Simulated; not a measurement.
# CH₈AlNSi: two torsions

A grid of calculations on CH8AlNSi, SMILES [CH3][Al]([NH2])[SiH3], to see where the energy is lowest and how it rises around there.

Computed with an electronic-structure code. Level: RKS PBE-D4/def2-SVP.

### Step 1. The system as given

SMILES `[CH3][Al]([NH2])[SiH3]`, 12 atoms, charge 0, spin multiplicity 1.

Atoms are counted from 1 here; the program's logs count them from 0.

Bond lengths: C1–Al2 1.967 Å, C1–H5 1.111 Å, C1–H6 1.110 Å, C1–H7 1.111 Å, Al2–N3 1.791 Å, Al2–Si4 2.460 Å, N3–H8 1.023 Å, N3–H9 1.024 Å, Si4–H10 1.512 Å, Si4–H11 1.512 Å, Si4–H12 1.511 Å. Angles: Al2–C1–H5 111.1°, Al2–C1–H6 112.6°, Al2–C1–H7 111.0°, H5–C1–H6 107.7°, H5–C1–H7 106.4°, H6–C1–H7 107.7°, C1–Al2–N3 119.4°, C1–Al2–Si4 124.8°, N3–Al2–Si4 115.8°, Al2–N3–H8 125.2°, Al2–N3–H9 125.3°, H8–N3–H9 109.5°, Al2–Si4–H10 112.1°, Al2–Si4–H11 112.4°, Al2–Si4–H12 112.5°, H10–Si4–H11 106.1°, H10–Si4–H12 106.6°, H11–Si4–H12 106.7°.

Geometry (Å):

| atom | x (Å) | y (Å) | z (Å) |
| --- | --- | --- | --- |
| C1 | -1.0164 | 1.7706 | 0.1084 |
| Al2 | -0.0506 | 0.0697 | 0.3142 |
| N3 | 0.2677 | -0.5669 | 1.9572 |
| Si4 | 0.7967 | -1.2990 | -1.5464 |
| H5 | -1.9505 | 1.6317 | -0.4771 |
| H6 | -1.2928 | 2.2253 | 1.0822 |
| H7 | -0.4034 | 2.5107 | -0.4492 |
| H8 | 0.7589 | -1.4394 | 2.1666 |
| H9 | -0.0177 | -0.1165 | 2.8310 |
| H10 | 1.8043 | -0.5510 | -2.3897 |
| H11 | -0.3020 | -1.7307 | -2.4905 |
| H12 | 1.4825 | -2.5599 | -1.0726 |

This geometry comes from a loose relaxation at PBE in a small basis, which is not shown.

### Step 2. Geometry optimisation

input.yaml

```yaml
crystal:
  periodic: [false, false, false]
  atoms:
    - { symbol: C, position_ang: [-1.016384, 1.770597, 0.10836] }
    - { symbol: Al, position_ang: [-0.050597, 0.069705, 0.314151] }
    - { symbol: "N", position_ang: [0.267723, -0.566856, 1.957243] }
    - { symbol: Si, position_ang: [0.796736, -1.298951, -1.546385] }
    - { symbol: H, position_ang: [-1.950475, 1.631658, -0.477087] }
    - { symbol: H, position_ang: [-1.29277, 2.225339, 1.082186] }
    - { symbol: H, position_ang: [-0.403389, 2.510749, -0.44923] }
    - { symbol: H, position_ang: [0.758892, -1.439393, 2.166563] }
    - { symbol: H, position_ang: [-0.017655, -0.116461, 2.830985] }
    - { symbol: H, position_ang: [1.804309, -0.550985, -2.389663] }
    - { symbol: H, position_ang: [-0.301971, -1.730747, -2.490506] }
    - { symbol: H, position_ang: [1.482481, -2.559857, -1.072618] }
basis:
  gaussian: { orbitals: def2-SVP }
hamiltonian:
  xc: pbe
  dispersion: d4
output:
  forces: true
relax:
  f_tol: 0.003
  max_steps: 120
```

Run with:

```console
$ dft run input.yaml --threads 1 --pin off --max-ram 2560MiB --backend cpu --events-out ev --progress --plain --runs-dir out
```

Output:

```text
Warning: RAYON_NUM_THREADS=1 ignored (pool sized by the plan → 1); use --threads N
The last accepted step is kept in <dir> (removed where the run ends without a failure and the disk answers)
Engine: dft, x86_64-unknown-linux-gnu
Functional definition: PBE
  parameter kappa = 0.804
  parameter beta = 0.06672455060314922
  exchange = pbe_x(kappa = kappa, mu = beta*pi^2/3)
  correlation = pbe_c(beta = beta)
1183 factors; their error is unknown
mean field evaluation 1: about -17098.9980 eV, gradient 8.3e1 eV
mean field evaluation 2: about -17039.7180 eV, gradient 1.5e2 eV
mean field evaluation 4: about -17114.3448 eV, gradient 1.7e1 eV
mean field evaluation 8: about -17115.0443 eV, gradient 1.7e-1 eV
mean field evaluation 16: about -17114.9734 eV, gradient 2.4e-4 eV
mean field -17114.97336889 eV, -628.9636703612 hartree, gradient 5.0e-5 eV, S^2 0.000000; 0 other end points of the search recorded, 0 dependent functions left out
the calculation of the forces begins
reference -17114.97341166 eV, -628.9636719327 hartree; 24, 24 occupied and 80, 80 virtual orbitals, 1183 factors
relax step   1: F+E_penalty+E_count = -17115.18451202 eV  Δ(F+E_penalty+E_count) = +0.000e0 eV  max|allowed force component| = 1.938e-2 eV/Å  Δτ_max = 0.0000 Å  (27 SCF iters, accepted)
these checks for a lower state are left out or cut short: starts, cluster_reference, orbital_swaps, neighbouring_geometries, increment
1183 factors; their error is unknown
mean field -17114.97338721 eV, -628.9636710342 hartree, gradient 2.4e-5 eV, S^2 0.000000; 0 other end points of the search recorded, 0 dependent functions left out
the calculation of the forces begins
reference -17114.97342996 eV, -628.9636726055 hartree; 24, 24 occupied and 80, 80 virtual orbitals, 1183 factors
relax step   2: F+E_penalty+E_count = -17115.18453469 eV  Δ(F+E_penalty+E_count) = -2.267e-5 eV  max|allowed force component| = 1.081e-2 eV/Å  Δτ_max = 0.0052 Å  (29 SCF iters, accepted)
these checks for a lower state are left out or cut short: starts, cluster_reference, orbital_swaps, neighbouring_geometries, increment
1183 factors; their error is unknown
mean field -17114.97341084 eV, -628.9636719027 hartree, gradient 2.0e-5 eV, S^2 0.000000; 0 other end points of the search recorded, 0 dependent functions left out
the calculation of the forces begins
reference -17114.97345360 eV, -628.9636734740 hartree; 24, 24 occupied and 80, 80 virtual orbitals, 1183 factors
relax step   3: F+E_penalty+E_count = -17115.18456602 eV  Δ(F+E_penalty+E_count) = -3.133e-5 eV  max|allowed force component| = 7.985e-3 eV/Å  Δτ_max = 0.0021 Å  (21 SCF iters, accepted)
these checks for a lower state are left out or cut short: starts, cluster_reference, orbital_swaps, neighbouring_geometries, increment
1183 factors; their error is unknown
mean field evaluation 32: about -17115.0439 eV, gradient 2.2e-1 eV
mean field -17114.97342028 eV, -628.9636722498 hartree, gradient 1.5e-5 eV, S^2 0.000000; 0 other end points of the search recorded, 0 dependent functions left out
the calculation of the forces begins
reference -17114.97346305 eV, -628.9636738213 hartree; 24, 24 occupied and 80, 80 virtual orbitals, 1183 factors
relax step   4: F+E_penalty+E_count = -17115.18458928 eV  Δ(F+E_penalty+E_count) = -2.325e-5 eV  max|allowed force component| = 5.719e-3 eV/Å  Δτ_max = 0.0042 Å  (21 SCF iters, accepted)
these checks for a lower state are left out or cut short: starts, cluster_reference, orbital_swaps, neighbouring_geometries, increment
1183 factors; their error is unknown
mean field -17114.97342375 eV, -628.9636723772 hartree, gradient 2.2e-5 eV, S^2 0.000000; 0 other end points of the search recorded, 0 dependent functions left out
the calculation of the forces begins
reference -17114.97346652 eV, -628.9636739488 hartree; 24, 24 occupied and 80, 80 virtual orbitals, 1183 factors
relax step   5: F+E_penalty+E_count = -17115.18459815 eV  Δ(F+E_penalty+E_count) = -8.874e-6 eV  max|allowed force component| = 7.559e-3 eV/Å  Δτ_max = 0.0033 Å  (20 SCF iters, accepted)
these checks for a lower state are left out or cut short: starts, cluster_reference, orbital_swaps, neighbouring_geometries, increment
1183 factors; their error is unknown
mean field -17114.97337425 eV, -628.9636705581 hartree, gradient 2.1e-5 eV, S^2 0.000000; 0 other end points of the search recorded, 0 dependent functions left out
the calculation of the forces begins
reference -17114.97341700 eV, -628.9636721292 hartree; 24, 24 occupied and 80, 80 virtual orbitals, 1183 factors
relax step   6: F+E_penalty+E_count = -17115.18456554 eV  Δ(F+E_penalty+E_count) = +3.261e-5 eV  max|allowed force component| = 2.675e-2 eV/Å  Δτ_max = 0.0018 Å  (20 SCF iters, rejected (line search))
these checks for a lower state are left out or cut short: starts, cluster_reference, orbital_swaps, neighbouring_geometries, increment
1183 factors; their error is unknown
mean field -17114.97342851 eV, -628.9636725522 hartree, gradient 2.6e-5 eV, S^2 0.000000; 0 other end points of the search recorded, 0 dependent functions left out
the calculation of the forces begins
reference -17114.97347128 eV, -628.9636741237 hartree; 24, 24 occupied and 80, 80 virtual orbitals, 1183 factors
relax step   7: F+E_penalty+E_count = -17115.18460109 eV  Δ(F+E_penalty+E_count) = -2.936e-6 eV  max|allowed force component| = 3.783e-3 eV/Å  Δτ_max = 0.0009 Å  (19 SCF iters, accepted)
these checks for a lower state are left out or cut short: starts, cluster_reference, orbital_swaps, neighbouring_geometries, increment
1183 factors; their error is unknown
mean field -17114.97343127 eV, -628.9636726535 hartree, gradient 8.8e-6 eV, S^2 0.000000; 0 other end points of the search recorded, 0 dependent functions left out
the calculation of the forces begins
reference -17114.97347403 eV, -628.9636742250 hartree; 24, 24 occupied and 80, 80 virtual orbitals, 1183 factors
relax step   8: F+E_penalty+E_count = -17115.18460316 eV  Δ(F+E_penalty+E_count) = -2.078e-6 eV  max|allowed force component| = 2.747e-4 eV/Å  Δτ_max = 0.0017 Å  (20 SCF iters, accepted)
1183 factors; their error is unknown
mean field evaluation 64: about -17098.9988 eV, gradient 8.3e1 eV
mean field -17114.97343127 eV, -628.9636726535 hartree, gradient 8.6e-6 eV, S^2 0.000000; 1 other end points of the search recorded, 0 dependent functions left out
the calculation of the forces begins
reference -17114.97347403 eV, -628.9636742250 hartree; 24, 24 occupied and 80, 80 virtual orbitals, 1183 factors
Total energy: -17115.18464593 eV, -628.9714346490 hartree
Atom 0 at    -1.013985     1.768834     0.105455 Å, force     0.000123    -0.000155     0.000232 eV/Å
Atom 1 at    -0.046605     0.069961     0.319603 Å, force    -0.000087     0.000157    -0.000275 eV/Å
Atom 2 at     0.266485    -0.567508     1.962459 Å, force    -0.000005    -0.000064    -0.000044 eV/Å
Atom 3 at     0.796673    -1.296205    -1.544620 Å, force    -0.000068    -0.000007     0.000093 eV/Å
Atom 4 at    -1.943045     1.625285    -0.486796 Å, force     0.000062     0.000048    -0.000180 eV/Å
Atom 5 at    -1.299235     2.225232     1.075952 Å, force    -0.000130     0.000065    -0.000034 eV/Å
Atom 6 at    -0.399460     2.509808    -0.449301 Å, force     0.000120     0.000045    -0.000016 eV/Å
Atom 7 at     0.759230    -1.440098     2.168145 Å, force     0.000051    -0.000043     0.000132 eV/Å
Atom 8 at    -0.017247    -0.119769     2.838145 Å, force    -0.000007    -0.000085     0.000031 eV/Å
Atom 9 at     1.798435    -0.546719    -2.393283 Å, force    -0.000099     0.000123    -0.000013 eV/Å
Atom 10 at    -0.307786    -1.724904    -2.483604 Å, force    -0.000098    -0.000121     0.000080 eV/Å
Atom 11 at     1.483440    -2.559119    -1.078157 Å, force     0.000137     0.000037    -0.000006 eV/Å
Dipole moment:    -0.069017     0.097541     0.405306 e Å
```

Wall time 69 s (1 thread of Intel Xeon at 2.50GHz (Skylake/Cascade Lake), shared host); peak memory 0.16 GiB.

The steps of the relaxation:

| step | energy from step 1 (eV) | largest force component (eV/Å) |
| --- | --- | --- |
| 1 | 0.0000 | 0.0194 |
| 2 | 0.0000 | 0.0108 |
| 3 | -0.0001 | 0.0080 |
| 4 | -0.0001 | 0.0057 |
| 5 | -0.0001 | 0.0076 |
| 6 | -0.0001 | 0.0267 |
| 7 | -0.0001 | 0.0038 |
| 8 | -0.0001 | 0.0003 |

Close pairs (by a distance rule), those that changed most:

| bond | before (Å) | after (Å) | change (Å) |
| --- | --- | --- | --- |
| Al2–N3 | 1.791 | 1.790 | -0.001 |
| Si4–H12 | 1.511 | 1.511 | -0.000 |
| Si4–H11 | 1.512 | 1.512 | +0.000 |
| Si4–H10 | 1.512 | 1.512 | -0.000 |
| C1–Al2 | 1.967 | 1.967 | -0.000 |
| N3–H8 | 1.023 | 1.023 | +0.000 |
| N3–H9 | 1.024 | 1.024 | +0.000 |
| C1–H7 | 1.111 | 1.111 | -0.000 |

### Step 3. Plan of the scan

The axes are (1) dihedral C1–Al2–N3–H8: 8 values from −180 to 135 °, periodic; (2) dihedral C1–Al2–Si4–H10: 7 values from −30 to 150 °.

Nothing else is relaxed (all other coordinates rigid). Energies count from the relaxed molecule at the same level. Points are written as (first, second).

Below, 3 of the grid's runs; all are launched alike.

(Part 1 of 2 ends here.)
